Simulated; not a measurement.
# SnGeTe2: a closer look at a trial structure, part 3 of 3

The task, for SnGeTe2: compute bands, density of states and charges, tighten the relaxation and compute its phonons.

DFT PBE, scalar-relativistic, plane waves, PAW. The steps go on from the part before.

## (5) Phonon dispersion

input.yaml reads:

```yaml
crystal:
  lattice:
    - [4.5476531205, 0.0, 0.0015547462]
    - [0.0, 4.3680019966, 0.0]
    - [-0.4507588521, 0.0, 12.5194693195]
  atoms:
    - { symbol: Sn, position: [0.7526421746, 0.5, 0.3670061787] }
    - { symbol: Sn, position: [0.2695380211, 0.0, 0.6213178771] }
    - { symbol: Ge, position: [0.8046441371, 0.5, 0.8720480353] }
    - { symbol: Ge, position: [0.2901041132, 0.0, 0.1151114941] }
    - { symbol: Te, position: [0.7007139813, 0.5, 0.122209867] }
    - { symbol: Te, position: [0.741685831, 0.5, 0.640453808] }
    - { symbol: Te, position: [0.2235082681, 0.0, 0.3751529787] }
    - { symbol: Te, position: [0.2171634735, 0.0, 0.8866997613] }
basis:
  ecutwfc: 420
kpoints:
  mp_grid: { grid: [8, 8, 4] }
hamiltonian:
  xc: pbe
scf:
  occupations: { method: fixed }
output:
  eigenvalues: true
phonons:
  method: dfpt
  dielectric: true
  rigid_motions: translations
  eigenvectors: true
  qmesh: [2, 2, 1]
  temperatures: { t_max: 1000, t_step: 100 }
  qpath:
    path:
      - [0.0, 0.0, 0.0]
      - [0.0, 0.5, 0.0]
      - [0.0, 0.5, 0.5]
      - [0.0, 0.0, 0.5]
      - [0.0, 0.0, 0.0]
      - [-0.5, 0.0, 0.5]
      - [-0.5, 0.5, 0.5]
      - [0.0, 0.5, 0.0]
      - [-0.5, 0.5, 0.0]
      - [-0.5, 0.0, 0.0]
      - [0.0, 0.0, 0.0]
    npoints: 8
```

Command:

```
> dft run input.yaml --threads 4 --pin off --max-ram 8192MiB --backend cpu --events-out ev --progress --plain --runs-dir out
```

Standard output:

```text
Warning: phonons: the dynamical matrix that this run interpolates holds no multipole term above the dipole-dipole one, and a site of this crystal is no centre of inversion, so its interpolated transverse optical and acoustic branches and sound speeds can stay off near Gamma, and the density of states and the thermodynamics with them. What a run solves at a wave vector of phonons.qpoints, Gamma apart, where the deck admits one, is free of this, and under fd what a larger phonons.supercell samples
Warning: RAYON_NUM_THREADS=4 ignored (pool sized by the plan → 4); use --threads N
Engine: dft, aarch64-unknown-linux-gnu
Pseudopotentials: kind: paw
Pseudopotential: Sn, paw, valence charge 14, recommended cutoff 420 eV (normal), Sn.paw
Pseudopotential: Ge, paw, valence charge 14, recommended cutoff 420 eV (normal), Ge.paw
Pseudopotential: Te, paw, valence charge 16, recommended cutoff 420 eV (normal), Te.paw
Functional definition: PBE
  parameter kappa = 0.804
  parameter beta = 0.06672455060314922
  exchange = pbe_x(kappa = kappa, mu = beta*pi^2/3)
  correlation = pbe_c(beta = beta)
Crystal: 8 atoms, lattice volume = 248.692 Å³
Basis set: ecut = 420 eV, 4897 PW (Γ), exchange–correlation on 64×60×180 points (8 copies of the dense FFT grid, shifted against one another)
Bands: 72, of which v1, the nominal top of the filled ones, is band 60 counted from 1 (59 counted from 0)
Symmetry: 2 space group operations
k-points: 132 of 256 (irreducible under 1 space group operation, time reversal used)
Non-local potential: Sn, projectors of the file, l = 0: 2, l = 1: 2, l = 2: 2, l = 3: 2
Non-local potential: Ge, projectors of the file, l = 0: 2, l = 1: 2, l = 2: 3, l = 3: 1
Non-local potential: Te, projectors of the file, l = 0: 2, l = 1: 2, l = 2: 2, l = 3: 2
PAW form: soft (Blöchl's): semilocal exchange-correlation on the pseudo side does not see the compensation charge
PAW one-centre angular grid: Sn, 590 points (default); XC on 64 Gauss nodes
PAW one-centre angular grid: Ge, 590 points (default); XC on 64 Gauss nodes
PAW one-centre angular grid: Te, 590 points (default); XC on 64 Gauss nodes
Initial density: superposition of atomic densities (neutral atoms: chi_scale 0, normalization atom), corrected by the library's trained network
Initial wavefunctions: pseudopotential atomic-orbital guess
Functional: x = pbe(κ = 0.804, μ = 0.2195149727645171), c = pbe(β = 0.06672455060314922)
SCF iter   1: F=—  HF=-48559.623020 eV  |F-HF|=—  |Δ(HF+E_count)|=         —  Δρ=1.42e-3  dr2=2.59e-2  ethr=1.77e-3  ⟨swp⟩=5.1  Hψ=30014  notcnv=0  defer=1251
preconditioner: auto → Resta (q_TF=auto, 2.416 Å⁻¹)  ε∞=4.5  [insulator: Δε(μ)=0.331 eV  Ē_g=7.947 eV  n_scr=58 (ndim 8)  ℏωp=14.9 eV  f_vac=0.013  ε∞_Penn≈4.5]
SCF iter   2: F=—  HF=-48559.615555 eV  |F-HF|=—  |Δ(HF+E_count)|=   7.47e-3  Δρ=7.23e-4  dr2=1.60e-3  ethr=2.16e-5  ⟨swp⟩=2.9  Hψ=15343  notcnv=0  defer=1320
SCF iter   3: F=—  HF=-48559.615565 eV  |F-HF|=—  |Δ(HF+E_count)|=   1.03e-5  Δρ=3.30e-4  dr2=3.32e-4  ethr=1.34e-6  ⟨swp⟩=2.1  Hψ=13007  notcnv=0  defer=1320
SCF iter   4: F=—  HF=-48559.615654 eV  |F-HF|=—  |Δ(HF+E_count)|=   8.89e-5  Δρ=8.10e-5  dr2=1.74e-5  ethr=2.76e-7  ⟨swp⟩=2.1  Hψ=13139  notcnv=0  defer=1276
SCF iter   5: F=—  HF=-48559.615667 eV  |F-HF|=—  |Δ(HF+E_count)|=   1.34e-5  Δρ=2.41e-5  dr2=1.62e-6  ethr=1.45e-8  ⟨swp⟩=2.0  Hψ=15309  notcnv=0  defer=869
SCF iter   6: F=—  HF=-48559.615671 eV  |F-HF|=—  |Δ(HF+E_count)|=   3.72e-6  Δρ=1.05e-5  dr2=2.89e-7  ethr=1.35e-9  ⟨swp⟩=2.0  Hψ=15309  notcnv=0  defer=828
SCF iter   7: F=—  HF=-48559.615671 eV  |F-HF|=—  |Δ(HF+E_count)|=   2.27e-7  Δρ=4.09e-6  dr2=4.77e-8  ethr=2.41e-10  ⟨swp⟩=2.0  Hψ=13989  notcnv=0  defer=828
SCF iter   8: F=—  HF=-48559.615671 eV  |F-HF|=—  |Δ(HF+E_count)|=   2.11e-8  Δρ=1.18e-6  dr2=4.22e-9  ethr=3.98e-11  ⟨swp⟩=2.0  Hψ=13989  notcnv=0  defer=828
SCF iter   9: F=—  HF=-48559.615671 eV  |F-HF|=—  |Δ(HF+E_count)|=   6.18e-9  Δρ=3.74e-7  dr2=6.33e-10  ethr=3.52e-12  ⟨swp⟩=2.0  Hψ=13989  notcnv=0  defer=828
SCF iter  10: F=—  HF=-48559.615671 eV  |F-HF|=—  |Δ(HF+E_count)|=  5.24e-10  Δρ=1.41e-7  dr2=2.59e-10  ethr=1.00e-12  ⟨swp⟩=15.3  Hψ=65562  notcnv=0
SCF iter  11: F=-48559.615671 eV  HF=-48559.615671 eV  |F-HF|=0.00e0  |Δ(HF+E_count)|=    0.00e0  Δρ=5.17e-8  dr2=1.83e-11  ethr=1.00e-12  ⟨swp⟩=5.8  Hψ=43500  notcnv=0
SCF 1 converged in 11 iterations: F = -48559.615671 eV  dr2 = 1.83e-11
NSCF: frozen V_eff on 9 k-points
DFPT response loops at Γ: preconditioner auto → Resta (q_TF=auto, 2.416 Å⁻¹)  ε∞=13.6 (no band partly filled); β = 1.00, the filter's whole step (`scf.mixing.beta` (0.50) is not read by the response loops at its default; to damp them type it under 1.00, their step now; it binds the ground state too); Broyden in place of MSR1
the run's response loops start from zero, take more passes and end by a threshold: the memory limit or budget leaves too little room for the subspace of the ground state's own states beside the solves, or none could be made (phonons.method)
WARN: field response: the 8×8×4 k-mesh looks too coarse for the field response at k = (-0.5000, 0.0000, 0.0000), direct gap 0.432 eV: take ε∞, Z* and everything formed from them as unconverged in the mesh. The response there varies over an interband length of 5.26 Å as this mesh's differences read it, which a coarse mesh reads short; the mesh's real-space period, 34.9 Å, is under 14 times that, 73.6 Å: for the points inside a basis there was no room: the run's memory limit does not hold the making of the basis; else type a denser kpoints.mp_grid, and compare
```

Wall time 32 min (4 threads of Arm Neoverse V2, shared host).

Time ran out before the run ended; nothing from it is used below.

## (6) Zone-centre modes

Edit input.yaml of step 5 so:

```diff
@@ -29,17 +29 @@
   eigenvectors: true
-  qmesh: [2, 2, 1]
-  temperatures: { t_max: 1000, t_step: 100 }
-  qpath:
-    path:
-      - [0.0, 0.0, 0.0]
-      - [0.0, 0.5, 0.0]
-      - [0.0, 0.5, 0.5]
-      - [0.0, 0.0, 0.5]
-      - [0.0, 0.0, 0.0]
-      - [-0.5, 0.0, 0.5]
-      - [-0.5, 0.5, 0.5]
-      - [0.0, 0.5, 0.0]
-      - [-0.5, 0.5, 0.0]
-      - [-0.5, 0.0, 0.0]
-      - [0.0, 0.0, 0.0]
-    npoints: 8
```

Command:

```
> dft run input.yaml --threads 4 --pin off --max-ram 8192MiB --backend cpu --events-out ev --progress --plain --runs-dir out
```

Standard output:

```text
Warning: RAYON_NUM_THREADS=4 ignored (pool sized by the plan → 4); use --threads N
[... 10 set-up lines as earlier in the session ...]
Crystal: 8 atoms, lattice volume = 248.692 Å³
Basis set: ecut = 420 eV, 4897 PW (Γ), exchange–correlation on 64×60×180 points (8 copies of the dense FFT grid, shifted against one another)
Bands: 72, of which v1, the nominal top of the filled ones, is band 60 counted from 1 (59 counted from 0)
[... 1 set-up line as earlier in the session ...]
k-points: 132 of 256 (irreducible under 1 space group operation, time reversal used)
[... 10 set-up lines as earlier in the session ...]
SCF iter   1: F=—  HF=-48559.623020 eV  |F-HF|=—  |Δ(HF+E_count)|=         —  Δρ=1.42e-3  dr2=2.59e-2  ethr=1.77e-3  ⟨swp⟩=5.1  Hψ=30014  notcnv=0  defer=1251
preconditioner: auto → Resta (q_TF=auto, 2.416 Å⁻¹)  ε∞=4.5  [insulator: Δε(μ)=0.331 eV  Ē_g=7.947 eV  n_scr=58 (ndim 8)  ℏωp=14.9 eV  f_vac=0.013  ε∞_Penn≈4.5]
SCF iter   2: F=—  HF=-48559.615555 eV  |F-HF|=—  |Δ(HF+E_count)|=   7.47e-3  Δρ=7.23e-4  dr2=1.60e-3  ethr=2.16e-5  ⟨swp⟩=2.9  Hψ=15343  notcnv=0  defer=1320
SCF iter   3: F=—  HF=-48559.615565 eV  |F-HF|=—  |Δ(HF+E_count)|=   1.03e-5  Δρ=3.30e-4  dr2=3.32e-4  ethr=1.34e-6  ⟨swp⟩=2.1  Hψ=13007  notcnv=0  defer=1320
SCF iter   4: F=—  HF=-48559.615654 eV  |F-HF|=—  |Δ(HF+E_count)|=   8.89e-5  Δρ=8.10e-5  dr2=1.74e-5  ethr=2.76e-7  ⟨swp⟩=2.1  Hψ=13139  notcnv=0  defer=1276
SCF iter   5: F=—  HF=-48559.615667 eV  |F-HF|=—  |Δ(HF+E_count)|=   1.34e-5  Δρ=2.41e-5  dr2=1.62e-6  ethr=1.45e-8  ⟨swp⟩=2.0  Hψ=15309  notcnv=0  defer=869
SCF iter   6: F=—  HF=-48559.615671 eV  |F-HF|=—  |Δ(HF+E_count)|=   3.72e-6  Δρ=1.05e-5  dr2=2.89e-7  ethr=1.35e-9  ⟨swp⟩=2.0  Hψ=15309  notcnv=0  defer=828
SCF iter   7: F=—  HF=-48559.615671 eV  |F-HF|=—  |Δ(HF+E_count)|=   2.27e-7  Δρ=4.09e-6  dr2=4.77e-8  ethr=2.41e-10  ⟨swp⟩=2.0  Hψ=13989  notcnv=0  defer=828
SCF iter   8: F=—  HF=-48559.615671 eV  |F-HF|=—  |Δ(HF+E_count)|=   2.11e-8  Δρ=1.18e-6  dr2=4.22e-9  ethr=3.98e-11  ⟨swp⟩=2.0  Hψ=13989  notcnv=0  defer=828
SCF iter   9: F=—  HF=-48559.615671 eV  |F-HF|=—  |Δ(HF+E_count)|=   6.18e-9  Δρ=3.74e-7  dr2=6.33e-10  ethr=3.52e-12  ⟨swp⟩=2.0  Hψ=13989  notcnv=0  defer=828
SCF iter  10: F=—  HF=-48559.615671 eV  |F-HF|=—  |Δ(HF+E_count)|=  5.24e-10  Δρ=1.41e-7  dr2=2.59e-10  ethr=1.00e-12  ⟨swp⟩=15.3  Hψ=65562  notcnv=0
SCF iter  11: F=-48559.615671 eV  HF=-48559.615671 eV  |F-HF|=0.00e0  |Δ(HF+E_count)|=    0.00e0  Δρ=5.17e-8  dr2=1.83e-11  ethr=1.00e-12  ⟨swp⟩=5.8  Hψ=43500  notcnv=0
SCF 1 converged in 11 iterations: F = -48559.615671 eV  dr2 = 1.83e-11
NSCF: frozen V_eff on 9 k-points
DFPT response loops at Γ: preconditioner auto → Resta (q_TF=auto, 2.416 Å⁻¹)  ε∞=13.6 (no band partly filled); β = 1.00, the filter's whole step (`scf.mixing.beta` (0.50) is not read by the response loops at its default; to damp them type it under 1.00, their step now; it binds the ground state too); Broyden in place of MSR1
the run's response loops start from zero, take more passes and end by a threshold: the memory limit or budget leaves too little room for the subspace of the ground state's own states beside the solves, or none could be made (phonons.method)
WARN: field response: the 8×8×4 k-mesh looks too coarse for the field response at k = (-0.5000, 0.0000, 0.0000), direct gap 0.432 eV: take ε∞, Z* and everything formed from them as unconverged in the mesh. The response there varies over an interband length of 5.26 Å as this mesh's differences read it, which a coarse mesh reads short; the mesh's real-space period, 34.9 Å, is under 14 times that, 73.6 Å: for the points inside a basis there was no room: the run's memory limit does not hold the making of the basis; else type a denser kpoints.mp_grid, and compare
```

Wall time 11 min (4 threads of Arm Neoverse V2, shared host).

The run hit its time limit, so its numbers aren't used.

## (7) Results

The summary covers parts 1 to 3.

```
     quantity                                    value
          gap            0.32 eV, indirect on the path
Bader charges  Sn +0.63, Ge +0.41, Te -0.61 to -0.43 e
```

In words: It has a gap of 0.32 eV, with the valence top at Y2 and the conduction bottom at Z on the path. Of the projected weight, the top eV of the valence band is Te 5p (62 %) and Sn 5s (13 %), and the lowest eV of the conduction band Ge 4p (40 %) and Sn 5p (36 %). By Bader's charges (0.6 e at most) the bonding is polar. These runs have no spin-orbit coupling; with Te it would split and shift bands.
